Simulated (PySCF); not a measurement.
# B2FH3O: NMR shifts and spin-spin couplings at several levels of theory

How much do the NMR shifts and spin-spin couplings of B2FH3O (`BOBF`) depend on the level of theory, and what does each level cost?

Computed with PySCF 2.14.0, with density-fitted response routines of our own, on a single molecule in the gas phase. Atoms count from 0, in the outputs and in this text.

## 1. Starting geometry

7 atoms, charge 0, multiplicity 1; geometry from: GFN2-xTB. The atoms were then displaced at random by about 0.01 Å, so the start is not that level's minimum.

Bonds of the start (Å): B0–O1 1.29, O1–B2 1.29, B2–F3 1.38, B0–H4 1.20, B0–H5 1.16, B2–H6 1.18.

## 2. Optimising the geometry at PBE0-D3(BJ)/def2-SVP

Job settings and geometry (Å):

```
{"job": {"xc": "PBE0", "basis": "def2-SVP", "d3": "d3bj", "grid": 1, "shake": 0.01, "kind": "geom"}, "charge": 0, "multiplicity": 1}
B     -1.215750    -0.430880     0.220440
O     -0.038910     0.007930    -0.062950
B      1.162580     0.407930    -0.281650
F      2.108680     0.285500     0.712300
H     -2.018970     0.342730     0.662800
H     -1.527470    -1.519060    -0.016900
H      1.563800     0.876760    -1.283980
```

Launch:

```console
OMP_NUM_THREADS=1 python probes_run.py task.json out
```

The driver reads the jobs from task.json and runs them one after another.

Log:

```text
step   0  E = -226.26671347  max force = 0.068721
step   1  E = -226.27354869  max force = 0.019833
step   2  E = -226.27180271  max force = 0.022917
step   3  E = -226.27498141  max force = 0.007592
step   4  E = -226.27525798  max force = 0.006043
step   5  E = -226.27550068  max force = 0.000674
step   6  E = -226.27552552  max force = 0.000581
step   7  E = -226.27557359  max force = 0.000559
step   8  E = -226.27557815  max force = 0.000707
step   9  E = -226.27559491  max force = 0.000761
step  10  E = -226.27532379  max force = 0.004440
step  11  E = -226.27562180  max force = 0.002676
step  12  E = -226.27564837  max force = 0.001930
step  13  E = -226.27570765  max force = 0.000862
step  14  E = -226.27571025  max force = 0.000449
optimisation converged
```

Run time: 15 s. Hardware: 1 thread of Arm Neoverse V2, shared host; peak memory 0.31 GiB.

Along the way: (the energy doesn't fall at every step)

```csv
step,energy from step 0 (eV),largest force component (eV/Å)
0,0.0000,3.5338
1,-0.1860,1.0199
2,-0.1385,1.1784
3,-0.2250,0.3904
4,-0.2325,0.3107
5,-0.2391,0.0347
6,-0.2398,0.0299
7,-0.2411,0.0287
8,-0.2412,0.0364
9,-0.2417,0.0391
10,-0.2343,0.2283
11,-0.2424,0.1376
12,-0.2431,0.0992
13,-0.2447,0.0443
14,-0.2448,0.0231
```

Close pairs (by a distance rule), those that changed most:

```csv
bond,before (Å),after (Å),change (Å)
B2–F3,1.378,1.324,-0.054
B0–H5,1.157,1.209,+0.053
B0–O1,1.288,1.338,+0.050
O1–B2,1.285,1.334,+0.049
B2–H6,1.177,1.204,+0.027
B0–H4,1.200,1.210,+0.010
```

The end geometry stands in the next job.

```csv
at the end point,value
point group (found at 0.08 Å tolerance),Cs
"rotational constants (GHz, main isotopes)","42.055, 4.361, 4.097"
dipole moment (D),0.81
```

## 3. NMR shieldings: PBE0/6-31G*

Job settings and geometry (Å):

```
{"job": {"kind": "nmr", "xc": "PBE0", "basis": "6-31G*", "pop": true}, "charge": 0, "multiplicity": 1}
B     -1.243879    -0.519142    -0.036612
O      0.002856    -0.036183     0.008161
B      1.224340     0.500195    -0.008412
F      1.917058     0.546169     1.118433
H     -2.165943     0.236089     0.169253
H     -1.401047    -1.693517    -0.279275
H      1.702078     0.935705    -1.024061
```

With the program's defaults for keys left out, this is: GIAO PBE0/6-31G* NMR shielding, non-relativistic, gas phase.

Log:

```text
coarse grid: 6208 points
cycle   1  E = -226.3687779151  dE =  3.364e-01  |g| = 6.763e-01  |ddm| = 2.351e+00
cycle   2  E = -226.2628890289  dE =  1.059e-01  |g| = 1.026e+00  |ddm| = 1.020e+00
cycle   3  E = -226.4487434281  dE = -1.859e-01  |g| = 7.398e-02  |ddm| = 6.499e-01
cycle   4  E = -226.4494792604  dE = -7.358e-04  |g| = 4.255e-02  |ddm| = 6.953e-02
cycle   5  E = -226.4497798341  dE = -3.006e-04  |g| = 2.740e-03  |ddm| = 2.461e-02
cycle   6  E = -226.4497815841  dE = -1.750e-06  |g| = 1.013e-03  |ddm| = 3.306e-03
final grid: 61344 points
cycle   7  E = -226.4367916910  dE = -1.667e-05  |g| = 5.673e-03  |ddm| = 1.409e-02
cycle   8  E = -226.4367840742  dE =  7.617e-06  |g| = 8.749e-03  |ddm| = 8.171e-03
cycle   9  E = -226.4367979320  dE = -1.386e-05  |g| = 5.912e-04  |ddm| = 5.184e-03
cycle  10  E = -226.4367980206  dE = -8.861e-08  |g| = 1.606e-04  |ddm| = 6.286e-04
cycle  11  E = -226.4367980244  dE = -3.810e-09  |g| = 4.653e-05  |ddm| = 1.107e-04
cycle  12  E = -226.4367980248  dE = -3.511e-10  |g| = 7.878e-06  |ddm| = 3.586e-05
converged SCF energy = -226.4367980248

GIAO shielding tensors (ppm)
atom      isotropic    diamagn.    paramagn.     s11        s22        s33       span
  0 B       70.266     198.249    -127.983     22.957     74.425    113.415     90.458
  1 O       85.728     385.352    -299.624      0.580     63.377    193.226    192.646
  2 B       93.022     198.734    -105.712     84.952     89.830    104.284     19.332
  3 F      258.908     465.292    -206.384    100.625    282.837    393.263    292.638
  4 H       26.261      29.565      -3.304     25.859     26.102     26.822      0.962
  5 H       26.267      29.506      -3.238     25.898     26.087     26.816      0.918
  6 H       27.272      29.163      -1.891     25.111     26.474     30.232      5.122
```

Wall time 2.4 s (1 thread of Arm Neoverse V2, shared host); peak memory 0.34 GiB.

Shifts follow as δ = σ(reference) − σ, with reference shieldings (ppm) from runs at the same level and on the same kind of geometry: 1H TMS 31.96, 19F CFCl3 198.9, 17O H2O 324.2, 11B BF3·OEt2 112.3. The references are single molecules in the gas phase, so shifts against H2O, NH3, PH3, H3PO4 or CFCl3 are not on the usual liquid scales and can be off by tens of ppm. Atoms listed in one row are averaged.

```csv
atoms,environment,σ (ppm),δ (ppm)
"H4, H5",hydrogen on a boron bonded to O,26.26,5.70
H6,"hydrogen on a boron bonded to F, O",27.27,4.69
B0,"boron bonded to O, 2 H",70.3,42.0
B2,"boron bonded to F, O, H",93.0,19.2
O1,oxygen bonded to 2 B,85.7,238.5
F3,fluorine bonded to B,258.9,-60.0
```

The run also stored atomic charges by several schemes (e):

```csv
atoms,Mulliken,IAO,Hirshfeld,ESP fit
B0,0.17,0.20,0.19,0.31
O1,-0.24,-0.37,-0.16,-0.22
B2,0.42,0.52,0.25,0.44
F3,-0.25,-0.31,-0.13,-0.21
```

Mayer bond orders: B0–O1 1.26, O1–B2 1.19, B2–F3 1.17.

## 4. Nuclear shieldings: PBE0/6-311+G(2d,p)

Settings changed since step 3:

```diff
@@ -1,2 +1,2 @@
-{"job": {"kind": "nmr", "xc": "PBE0", "basis": "6-31G*", "pop": true}, "charge": 0, "multiplicity": 1}
+{"job": {"kind": "nmr", "xc": "PBE0", "basis": "6-311+G(2d,p)", "pop": true}, "charge": 0, "multiplicity": 1}
 B     -1.243879    -0.519142    -0.036612
```

Level: GIAO PBE0/6-311+G(2d,p) NMR shielding, non-relativistic, gas phase.

Log:

```text
coarse grid: 6208 points
cycle   1  E = -226.4258323443  dE =  3.515e-01  |g| = 7.036e-01  |ddm| = 3.162e+00
cycle   2  E = -226.2992908578  dE =  1.265e-01  |g| = 1.117e+00  |ddm| = 8.766e-01
cycle   3  E = -226.5068807320  dE = -2.076e-01  |g| = 7.561e-02  |ddm| = 5.421e-01
cycle   4  E = -226.5074890453  dE = -6.083e-04  |g| = 5.438e-02  |ddm| = 7.636e-02
cycle   5  E = -226.5079282013  dE = -4.392e-04  |g| = 4.127e-03  |ddm| = 2.764e-02
cycle   6  E = -226.5079315513  dE = -3.350e-06  |g| = 1.403e-03  |ddm| = 4.453e-03
final grid: 61344 points
cycle   7  E = -226.5140027060  dE = -4.350e-05  |g| = 8.541e-03  |ddm| = 4.502e-02
cycle   8  E = -226.5139857721  dE =  1.693e-05  |g| = 1.318e-02  |ddm| = 1.006e-02
cycle   9  E = -226.5140135850  dE = -2.781e-05  |g| = 9.713e-04  |ddm| = 6.346e-03
cycle  10  E = -226.5140137866  dE = -2.016e-07  |g| = 1.212e-04  |ddm| = 8.858e-04
cycle  11  E = -226.5140137895  dE = -2.979e-09  |g| = 4.042e-05  |ddm| = 1.378e-04
cycle  12  E = -226.5140137899  dE = -3.886e-10  |g| = 1.030e-05  |ddm| = 3.319e-05
converged SCF energy = -226.5140137899

GIAO shielding tensors (ppm)
atom      isotropic    diamagn.    paramagn.     s11        s22        s33       span
  0 B       59.603     189.509    -129.906      7.121     62.937    108.750    101.629
  1 O       56.370     394.999    -338.629    -30.812     30.769    169.152    199.964
  2 B       82.893     196.681    -113.788     73.026     78.795     96.858     23.832
  3 F      253.417     461.190    -207.773    103.210    281.485    375.554    272.344
  4 H       25.938      28.975      -3.037     25.508     25.976     26.330      0.822
  5 H       25.945      29.050      -3.106     25.538     26.004     26.292      0.754
  6 H       26.711      28.373      -1.662     24.424     26.226     29.484      5.060
```

It took 5 s on 1 thread of Arm Neoverse V2, shared host; peak memory 0.52 GiB.

This run: δ B0 42.8, B2 19.5, O1 270.2, F3 -78.7, H4 5.57, H6 4.80 ppm (means over like atoms).

## 5. NMR shieldings: PBE0/def2-SVP

Settings changed since step 4:

```diff
@@ -1,2 +1,2 @@
-{"job": {"kind": "nmr", "xc": "PBE0", "basis": "6-311+G(2d,p)", "pop": true}, "charge": 0, "multiplicity": 1}
+{"job": {"kind": "nmr", "xc": "PBE0", "basis": "def2-SVP", "pop": true}, "charge": 0, "multiplicity": 1}
 B     -1.243879    -0.519142    -0.036612
```

Level: GIAO PBE0/def2-SVP NMR shielding, non-relativistic, gas phase.

Log:

```text
coarse grid: 6208 points
cycle   1  E = -226.1572165774  dE =  3.180e-01  |g| = 6.582e-01  |ddm| = 2.699e+00
cycle   2  E = -226.0537029089  dE =  1.035e-01  |g| = 1.007e+00  |ddm| = 1.107e+00
cycle   3  E = -226.2335676256  dE = -1.799e-01  |g| = 7.239e-02  |ddm| = 7.007e-01
cycle   4  E = -226.2342708222  dE = -7.032e-04  |g| = 4.283e-02  |ddm| = 7.391e-02
cycle   5  E = -226.2345777203  dE = -3.069e-04  |g| = 3.180e-03  |ddm| = 2.677e-02
cycle   6  E = -226.2345799183  dE = -2.198e-06  |g| = 1.009e-03  |ddm| = 4.260e-03
final grid: 61344 points
cycle   7  E = -226.2731993675  dE = -2.530e-05  |g| = 6.503e-03  |ddm| = 1.609e-02
cycle   8  E = -226.2731878224  dE =  1.155e-05  |g| = 1.039e-02  |ddm| = 1.029e-02
cycle   9  E = -226.2732073257  dE = -1.950e-05  |g| = 5.259e-04  |ddm| = 6.522e-03
cycle  10  E = -226.2732073978  dE = -7.207e-08  |g| = 1.509e-04  |ddm| = 6.902e-04
cycle  11  E = -226.2732074010  dE = -3.219e-09  |g| = 6.038e-05  |ddm| = 1.277e-04
cycle  12  E = -226.2732074016  dE = -6.008e-10  |g| = 9.657e-06  |ddm| = 4.742e-05
converged SCF energy = -226.2732074016

GIAO shielding tensors (ppm)
atom      isotropic    diamagn.    paramagn.     s11        s22        s33       span
  0 B       66.040     199.394    -133.354     16.864     67.959    113.297     96.433
  1 O       80.233     378.783    -298.551    -13.202     59.538    194.362    207.565
  2 B       89.440     203.425    -113.985     79.144     86.202    102.973     23.828
  3 F      260.018     458.939    -198.921    101.172    280.059    398.825    297.653
  4 H       25.886      29.820      -3.934     25.454     25.843     26.361      0.906
  5 H       25.899      29.735      -3.836     25.505     25.822     26.369      0.864
  6 H       26.953      29.943      -2.990     24.754     26.061     30.045      5.291
```

Wall time 2.5 s (1 thread of Arm Neoverse V2, shared host); peak memory 0.38 GiB.

This run: δ B0 44.6, B2 21.2, O1 262.8, F3 -45.4, H4 5.45, H6 4.39 ppm (means over like atoms).

## 6. NMR shieldings: PBE0/def2-TZVP

Settings changed since step 5:

```diff
@@ -1,2 +1,2 @@
-{"job": {"kind": "nmr", "xc": "PBE0", "basis": "def2-SVP", "pop": true}, "charge": 0, "multiplicity": 1}
+{"job": {"kind": "nmr", "xc": "PBE0", "basis": "def2-TZVP", "pop": true}, "charge": 0, "multiplicity": 1}
 B     -1.243879    -0.519142    -0.036612
```

With the program's defaults for keys left out, this is: GIAO PBE0/def2-TZVP NMR shielding, non-relativistic, gas phase.

Log:

```text
coarse grid: 6208 points
cycle   1  E = -226.4524713407  dE =  3.483e-01  |g| = 7.118e-01  |ddm| = 2.622e+00
cycle   2  E = -226.3264984009  dE =  1.260e-01  |g| = 1.122e+00  |ddm| = 9.896e-01
cycle   3  E = -226.5343941243  dE = -2.079e-01  |g| = 7.681e-02  |ddm| = 6.799e-01
cycle   4  E = -226.5350138271  dE = -6.197e-04  |g| = 5.566e-02  |ddm| = 6.596e-02
cycle   5  E = -226.5354715283  dE = -4.577e-04  |g| = 3.933e-03  |ddm| = 2.902e-02
cycle   6  E = -226.5354746808  dE = -3.152e-06  |g| = 1.382e-03  |ddm| = 5.725e-03
final grid: 61344 points
cycle   7  E = -226.5369367551  dE = -8.984e-05  |g| = 7.626e-03  |ddm| = 9.800e-02
cycle   8  E = -226.5369236981  dE =  1.306e-05  |g| = 1.177e-02  |ddm| = 1.181e-02
cycle   9  E = -226.5369456325  dE = -2.193e-05  |g| = 8.342e-04  |ddm| = 5.713e-03
cycle  10  E = -226.5369457838  dE = -1.512e-07  |g| = 1.475e-04  |ddm| = 8.341e-04
cycle  11  E = -226.5369457877  dE = -3.934e-09  |g| = 6.063e-05  |ddm| = 2.079e-04
cycle  12  E = -226.5369457884  dE = -6.506e-10  |g| = 1.550e-05  |ddm| = 4.590e-05
converged SCF energy = -226.5369457884

GIAO shielding tensors (ppm)
atom      isotropic    diamagn.    paramagn.     s11        s22        s33       span
  0 B       59.078     200.785    -141.707      6.215     62.701    108.318    102.103
  1 O       55.349     378.563    -323.214    -33.105     28.108    171.044    204.149
  2 B       83.310     200.787    -117.477     73.380     79.269     97.281     23.901
  3 F      251.122     470.163    -219.041     92.633    281.096    379.637    287.004
  4 H       25.900      29.591      -3.691     25.438     25.957     26.306      0.868
  5 H       25.903      29.541      -3.638     25.461     25.993     26.255      0.795
  6 H       26.675      28.526      -1.851     24.337     26.281     29.407      5.070
```

Wall time 6 s (1 thread of Arm Neoverse V2, shared host); peak memory 0.59 GiB.

In short: δ B0 43.5, B2 19.3, O1 277.2, F3 -72.3, H4 5.58, H6 4.81 ppm (means over like atoms).

## 7. NMR shieldings: PBE0/cc-pVDZ

Settings changed since step 6:

```diff
@@ -1,2 +1,2 @@
-{"job": {"kind": "nmr", "xc": "PBE0", "basis": "def2-TZVP", "pop": true}, "charge": 0, "multiplicity": 1}
+{"job": {"kind": "nmr", "xc": "PBE0", "basis": "cc-pVDZ", "pop": true}, "charge": 0, "multiplicity": 1}
 B     -1.243879    -0.519142    -0.036612
```

With the program's defaults for keys left out, this is: GIAO PBE0/cc-pVDZ NMR shielding, non-relativistic, gas phase.

Log:

```text
coarse grid: 6208 points
cycle   1  E = -226.3623893045  dE =  3.686e-01  |g| = 6.627e-01  |ddm| = 5.216e+00
cycle   2  E = -226.2545163766  dE =  1.079e-01  |g| = 1.023e+00  |ddm| = 1.966e+00
cycle   3  E = -226.4395824391  dE = -1.851e-01  |g| = 7.435e-02  |ddm| = 1.155e+00
cycle   4  E = -226.4403223341  dE = -7.399e-04  |g| = 4.375e-02  |ddm| = 1.278e-01
cycle   5  E = -226.4406405466  dE = -3.182e-04  |g| = 3.248e-03  |ddm| = 4.891e-02
cycle   6  E = -226.4406428098  dE = -2.263e-06  |g| = 1.046e-03  |ddm| = 8.422e-03
final grid: 61344 points
cycle   7  E = -226.4472551934  dE = -2.502e-05  |g| = 5.757e-03  |ddm| = 3.901e-02
cycle   8  E = -226.4472472188  dE =  7.975e-06  |g| = 8.941e-03  |ddm| = 1.781e-02
cycle   9  E = -226.4472615330  dE = -1.431e-05  |g| = 6.534e-04  |ddm| = 1.026e-02
cycle  10  E = -226.4472616435  dE = -1.106e-07  |g| = 1.241e-04  |ddm| = 1.604e-03
cycle  11  E = -226.4472616456  dE = -2.131e-09  |g| = 5.709e-05  |ddm| = 2.122e-04
cycle  12  E = -226.4472616462  dE = -5.165e-10  |g| = 9.277e-06  |ddm| = 6.975e-05
converged SCF energy = -226.4472616462

GIAO shielding tensors (ppm)
atom      isotropic    diamagn.    paramagn.     s11        s22        s33       span
  0 B       69.671     200.861    -131.190     20.635     72.322    116.055     95.420
  1 O       75.265     369.881    -294.615    -18.478     53.575    190.699    209.177
  2 B       93.420     204.764    -111.344     82.837     88.547    108.876     26.039
  3 F      255.197     460.295    -205.098     96.141    277.483    391.969    295.827
  4 H       25.718      29.966      -4.248     25.234     25.714     26.205      0.971
  5 H       25.722      29.903      -4.181     25.265     25.679     26.224      0.959
  6 H       26.770      30.197      -3.427     24.465     26.125     29.721      5.256
```

Run time: 2.7 s. Hardware: 1 thread of Arm Neoverse V2, shared host; peak memory 0.4 GiB.

Key values: δ B0 44.1, B2 20.4, O1 268.1, F3 -54.3, H4 5.57, H6 4.52 ppm (means over like atoms).

## 8. Shielding tensors: PBE0/cc-pVTZ

Settings changed since step 7:

```diff
@@ -1,2 +1,2 @@
-{"job": {"kind": "nmr", "xc": "PBE0", "basis": "cc-pVDZ", "pop": true}, "charge": 0, "multiplicity": 1}
+{"job": {"kind": "nmr", "xc": "PBE0", "basis": "cc-pVTZ", "pop": true}, "charge": 0, "multiplicity": 1}
 B     -1.243879    -0.519142    -0.036612
```

Level: GIAO PBE0/cc-pVTZ NMR shielding, non-relativistic, gas phase.

Log:

```text
coarse grid: 6208 points
cycle   1  E = -226.4473499019  dE =  3.460e-01  |g| = 7.108e-01  |ddm| = 5.301e+00
cycle   2  E = -226.3247296442  dE =  1.226e-01  |g| = 1.117e+00  |ddm| = 1.896e+00
cycle   3  E = -226.5283773513  dE = -2.036e-01  |g| = 7.767e-02  |ddm| = 1.132e+00
cycle   4  E = -226.5290381368  dE = -6.608e-04  |g| = 5.421e-02  |ddm| = 1.261e-01
cycle   5  E = -226.5294632320  dE = -4.251e-04  |g| = 3.890e-03  |ddm| = 5.305e-02
cycle   6  E = -226.5294662941  dE = -3.062e-06  |g| = 1.396e-03  |ddm| = 8.457e-03
final grid: 61344 points
cycle   7  E = -226.5274809976  dE = -9.257e-05  |g| = 7.587e-03  |ddm| = 7.391e-02
cycle   8  E = -226.5274678220  dE =  1.318e-05  |g| = 1.181e-02  |ddm| = 1.982e-02
cycle   9  E = -226.5274898587  dE = -2.204e-05  |g| = 7.881e-04  |ddm| = 1.204e-02
cycle  10  E = -226.5274899946  dE = -1.359e-07  |g| = 1.357e-04  |ddm| = 1.491e-03
cycle  11  E = -226.5274899983  dE = -3.664e-09  |g| = 4.338e-05  |ddm| = 2.715e-04
cycle  12  E = -226.5274899988  dE = -4.658e-10  |g| = 8.213e-06  |ddm| = 8.511e-05
converged SCF energy = -226.5274899988

GIAO shielding tensors (ppm)
atom      isotropic    diamagn.    paramagn.     s11        s22        s33       span
  0 B       59.747     198.244    -138.497      7.456     62.966    108.818    101.362
  1 O       59.369     376.276    -316.907    -28.316     32.282    174.142    202.459
  2 B       83.378     197.416    -114.038     74.032     79.233     96.869     22.837
  3 F      252.251     471.232    -218.981     94.761    281.291    380.699    285.938
  4 H       25.845      29.351      -3.506     25.341     25.919     26.276      0.935
  5 H       25.848      29.312      -3.464     25.364     25.956     26.224      0.861
  6 H       26.618      28.814      -2.196     24.230     26.238     29.385      5.155
```

It took 7 s on 1 thread of Arm Neoverse V2, shared host; peak memory 0.61 GiB.

In short: δ B0 43.0, B2 19.4, O1 275.5, F3 -69.7, H4 5.44, H6 4.67 ppm (means over like atoms).

## 9. Shielding tensors: PBE0/aug-cc-pVDZ

Settings changed since step 8:

```diff
@@ -1,2 +1,2 @@
-{"job": {"kind": "nmr", "xc": "PBE0", "basis": "cc-pVTZ", "pop": true}, "charge": 0, "multiplicity": 1}
+{"job": {"kind": "nmr", "xc": "PBE0", "basis": "aug-cc-pVDZ", "pop": true}, "charge": 0, "multiplicity": 1}
 B     -1.243879    -0.519142    -0.036612
```

Level: GIAO PBE0/aug-cc-pVDZ NMR shielding, non-relativistic, gas phase.

Log:

```text
coarse grid: 6208 points
cycle   1  E = -226.3775761995  dE =  3.669e-01  |g| = 6.473e-01  |ddm| = 6.539e+00
cycle   2  E = -226.2636929315  dE =  1.139e-01  |g| = 1.027e+00  |ddm| = 2.108e+00
cycle   3  E = -226.4515983306  dE = -1.879e-01  |g| = 7.376e-02  |ddm| = 1.163e+00
cycle   4  E = -226.4522960388  dE = -6.977e-04  |g| = 4.634e-02  |ddm| = 1.430e-01
cycle   5  E = -226.4526464203  dE = -3.504e-04  |g| = 3.948e-03  |ddm| = 5.762e-02
cycle   6  E = -226.4526497690  dE = -3.349e-06  |g| = 1.169e-03  |ddm| = 1.036e-02
final grid: 61344 points
cycle   7  E = -226.4592728756  dE = -2.686e-05  |g| = 5.920e-03  |ddm| = 8.635e-02
cycle   8  E = -226.4592641214  dE =  8.754e-06  |g| = 9.296e-03  |ddm| = 1.994e-02
cycle   9  E = -226.4592794889  dE = -1.537e-05  |g| = 6.508e-04  |ddm| = 1.092e-02
cycle  10  E = -226.4592796001  dE = -1.112e-07  |g| = 1.129e-04  |ddm| = 1.739e-03
cycle  11  E = -226.4592796017  dE = -1.649e-09  |g| = 6.061e-05  |ddm| = 2.120e-04
cycle  12  E = -226.4592796023  dE = -5.916e-10  |g| = 1.112e-05  |ddm| = 8.519e-05
converged SCF energy = -226.4592796023

GIAO shielding tensors (ppm)
atom      isotropic    diamagn.    paramagn.     s11        s22        s33       span
  0 B       67.784     229.643    -161.859     17.538     71.664    114.151     96.613
  1 O       75.078     356.095    -281.017    -15.624     55.269    185.589    201.212
  2 B       92.122     227.046    -134.925     80.764     91.094    104.508     23.744
  3 F      264.664     451.270    -186.606    118.574    289.084    386.335    267.760
  4 H       25.678      29.692      -4.014     25.299     25.707     26.029      0.729
  5 H       25.684      29.562      -3.879     25.329     25.692     26.029      0.700
  6 H       26.537      28.622      -2.086     24.200     26.010     29.401      5.201
```

Run time: 4.8 s. Hardware: 1 thread of Arm Neoverse V2, shared host; peak memory 0.5 GiB.

Key values: δ B0 42.4, B2 18.1, O1 260.8, F3 -70.5, H4 5.71, H6 4.86 ppm (means over like atoms).

[end of part 1 of 2]
